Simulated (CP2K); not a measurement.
# CH5BF3N (SMILES C[NH2+][B-](F)(F)F), run twice

Wanted: the energy of CH5BF3N, PM6.

The results are computed with CP2K 2026.2.

4 further runs of the same task are left out: 1 that didn't finish, 3 set aside as unsound or not needed.

### Step 1. Starting point

The species is CH5BF3N (11 atoms), meant as a singlet with charge 0. As SMILES, `C[NH2+][B-](F)(F)F`. Geometry: a rough force-field guess.

Bond lengths: C1–N2 1.477 Å, N2–B3 1.570 Å, B3–F4 1.355 Å, B3–F5 1.469 Å, B3–F6 1.472 Å, C1–H7 1.061 Å, C1–H8 1.103 Å, C1–H9 1.179 Å, N2–H10 1.059 Å, N2–H11 1.027 Å. Some angles: C1–N2–B3 114.4°, N2–B3–F4 110.0°, N2–B3–F5 107.8°, N2–B3–F6 109.0°, F4–B3–F5 109.4°, F4–B3–F6 112.1°, F5–B3–F6 108.5°, C1–N2–H10 106.3°, C1–N2–H11 107.2°, B3–N2–H10 110.0°.

### Step 2. The input as first written

gas.inp reads:

```
&global
    project gas
    run_type ENERGY
    print_level MEDIUM
&end

&force_eval
    method QUICKSTEP
    &dft
        &qs
            method PM6
            eps_default 1.0E-10
            &se
                &coulomb
                    cutoff [angstrom] 50
                    rc_range [angstrom] 0
                &end
                &exchange
                    cutoff [angstrom] 50
                    rc_range [angstrom] 0
                &end
            &end
        &end
        &poisson
            periodic NONE
            poisson_solver ANALYTIC
        &end
        &scf
            scf_guess ATOMIC
            eps_scf 1.0E-07
            max_scf 79
            &diagonalization
                algorithm STANDARD
            &end
            &mixing
                method DIRECT_P_MIXING
                alpha 0.4
            &end
        &end
        &print
            &moments
                periodic F
                reference COM
                max_moment 1
            &end
            &mo ON
                energies T
                occupation_numbers T
                ndigits 6
                &each
                    qs_scf 0
                &end
                add_last NUMERIC
            &end
            &hirshfeld OFF
            &end
        &end
    &end
    &subsys
        &cell
            abc 13.1 13.7 13.7
            periodic NONE
        &end
        &coord
            UNIT bohr
            C      0.0491329    -1.8111135     1.7136036
            N      1.0193183    -0.3741658    -0.4745102
            B     -0.7288674     1.8581677    -1.3466188
            F     -3.0073102     0.9492094    -2.0796436
            F      0.5003995     3.1061428    -3.5010956
            F     -0.9518550     3.6989499     0.7279225
            H      1.2861476    -3.2988949     2.2389475
            H      0.7105370    -1.8111135     1.7136036
            H     -0.2294128    -0.4223538     3.4338213
            H      2.8115345     0.3327808     0.0689750
            H      1.2175505    -1.6291329    -1.9407487
        &end
        &topology
            &center_coordinates
            &end
        &end
    &end
&end
```

Launch:

```console
OMP_NUM_THREADS=1 cp2k.psmp -i gas.inp -o gas.out
```

Standard output:

```text
CP2K| version string:                                       CP2K version 2026.2
[...]
 GLOBAL| Method name                                                        CP2K
[...]
 GLOBAL| Run type                                                         ENERGY
[...]
                             - Atoms:                                         11
[...]
                             - Spherical basis functions:                     29
[...]
 *** WARNING in particle_methods.F:720 :: The distance between the atoms 1 ***
 *** and 8 is only 0.350 angstrom and thus smaller than the threshold of   ***
 *** 0.500 angstrom                                                        ***
[...]
 Number of electrons:                                                         38
[...]
     1 P_Mix/Diag. 0.40E+00    0.0     0.70771487       -32.6515345266 -3.27E+01
[...]
    28 DIIS/Diag.  0.85E-07    0.0     0.00000008       -40.0229346832 -2.84E-14
  *** SCF run converged in    28 steps ***
  Core-core repulsion energy [eV]:                           4252.03979572144362
  Core Hamiltonian energy [eV]:                             -3107.71360638691294
  Two-electron integral energy [eV]:                        -4466.81125612805135
  Electronic energy [eV]:                                   -5341.11923445093908
  Total energy [eV]:                                        -1089.07943872949522
  Atomic reference energy [eV]:                              1832.34661904911559
  Heat of formation [kcal/mol]:                             17140.14972165217114
[...]
 SE_DIPOLE| Moment [Debye]         -7.22716539       6.01602980      -3.61453590
 SE_DIPOLE| Derivative [a.u.]       0.00000000       0.00000000       0.00000000
 ENERGY| Total FORCE_EVAL ( QS ) energy [hartree]            -40.022934683165445
[...]
```

Wall time 0.49 s (1 thread of Arm Neoverse N1, shared host); peak memory 0.14 GiB.

### Step 3. Diagnosis

The run finished; that doesn't make the result usable.

The fault: two atoms lie on top of or far too near each other. As the program read them, the closest atoms are 0.35 Å apart, against 1.03 Å in the sound input.

### Step 4. Try two

calc.inp reads:

```
&GLOBAL
 PROJECT_NAME calc
 RUN_TYPE ENERGY
 PRINT_LEVEL MEDIUM
&END GLOBAL

&FORCE_EVAL
 METHOD QUICKSTEP
 &DFT
  &QS
   METHOD PM6
   EPS_DEFAULT 1.0E-10
   &SE
    &COULOMB
     CUTOFF [angstrom] 50
     RC_RANGE [angstrom] 0
    &END COULOMB
    &EXCHANGE
     CUTOFF [angstrom] 50
     RC_RANGE [angstrom] 0
    &END EXCHANGE
   &END SE
  &END QS
  &POISSON
   PERIODIC NONE
   POISSON_SOLVER ANALYTIC
  &END POISSON
  ! self-consistent field
  &SCF
   SCF_GUESS ATOMIC
   EPS_SCF 1.0E-07
   MAX_SCF 100
   &DIAGONALIZATION
    ALGORITHM STANDARD
   &END DIAGONALIZATION
   &MIXING
    METHOD DIRECT_P_MIXING
    ALPHA 0.4
   &END MIXING
  &END SCF
  ! extra output
  &PRINT
   &MOMENTS
    PERIODIC F
    REFERENCE COM
    MAX_MOMENT 1
   &END MOMENTS
   &MO ON
    ENERGIES T
    OCCUPATION_NUMBERS T
    NDIGITS 6
    &EACH
     QS_SCF 0
    &END EACH
    ADD_LAST NUMERIC
   &END MO
   &HIRSHFELD OFF
   &END HIRSHFELD
  &END PRINT
 &END DFT
 ! structure
 &SUBSYS
  &CELL
   ABC 13.1 13.7 13.7
   PERIODIC NONE
  &END CELL
  &COORD
   UNIT bohr
   C      0.0491329    -1.8111135     1.7136036
   N      1.0193183    -0.3741658    -0.4745102
   B     -0.7288674     1.8581677    -1.3466188
   F     -3.0073102     0.9492094    -2.0796436
   F      0.5003995     3.1061428    -3.5010956
   F     -0.9518550     3.6989499     0.7279225
   H      1.2861476    -3.2988949     2.2389475
   H     -1.8430499    -2.5174931     1.1978974
   H     -0.2294128    -0.4223538     3.4338213
   H      2.8115345     0.3327808     0.0689750
   H      1.2175505    -1.6291329    -1.9407487
  &END COORD
  &TOPOLOGY
   &CENTER_COORDINATES
   &END CENTER_COORDINATES
  &END TOPOLOGY
 &END SUBSYS
&END FORCE_EVAL
```

Launch:

```console
OMP_NUM_THREADS=1 cp2k.psmp calc.inp > calc.out
```

Standard output:

```text
CP2K| version string:                                       CP2K version 2026.2
[...]
 GLOBAL| Method name                                                        CP2K
[...]
 GLOBAL| Run type                                                         ENERGY
[...]
                             - Atoms:                                         11
[...]
                             - Spherical basis functions:                     29
[...]
 Number of electrons:                                                         38
[...]
     1 P_Mix/Diag. 0.40E+00    0.0     0.75128325       -60.5488339908 -6.05E+01
[...]
    18 DIIS/Diag.  0.38E-07    0.0     0.00000008       -67.7954059366 -7.05E-12
  *** SCF run converged in    18 steps ***
  Core-core repulsion energy [eV]:                           3460.73705393279488
  Core Hamiltonian energy [eV]:                             -3091.29232395780809
  Two-electron integral energy [eV]:                        -4428.50308925590798
  Electronic energy [eV]:                                   -5305.54386858576254
  Total energy [eV]:                                        -1844.80681465296720
  Atomic reference energy [eV]:                              1832.34661904911559
  Heat of formation [kcal/mol]:                              -287.33895948324903
[...]
 SE_DIPOLE| Moment [Debye]         -3.92622660       6.52852633      -2.95500652
 SE_DIPOLE| Derivative [a.u.]       0.00000000       0.00000000       0.00000000
 ENERGY| Total FORCE_EVAL ( QS ) energy [hartree]            -67.795405936640023
[...]
```

Wall time 0.47 s (1 thread of Arm Neoverse N1, shared host); peak memory 0.14 GiB.

### Step 5. Outcome

Level: PM6.

| quantity | value |
| --- | --- |
| total energy | -67.79541 Eh |
| dipole moment | 8.17 D |
| HOMO energy | -13.01 eV |
| heat of formation | -287.3 kcal/mol |

In words: The first attempt's energy was +755.727 eV off this one.
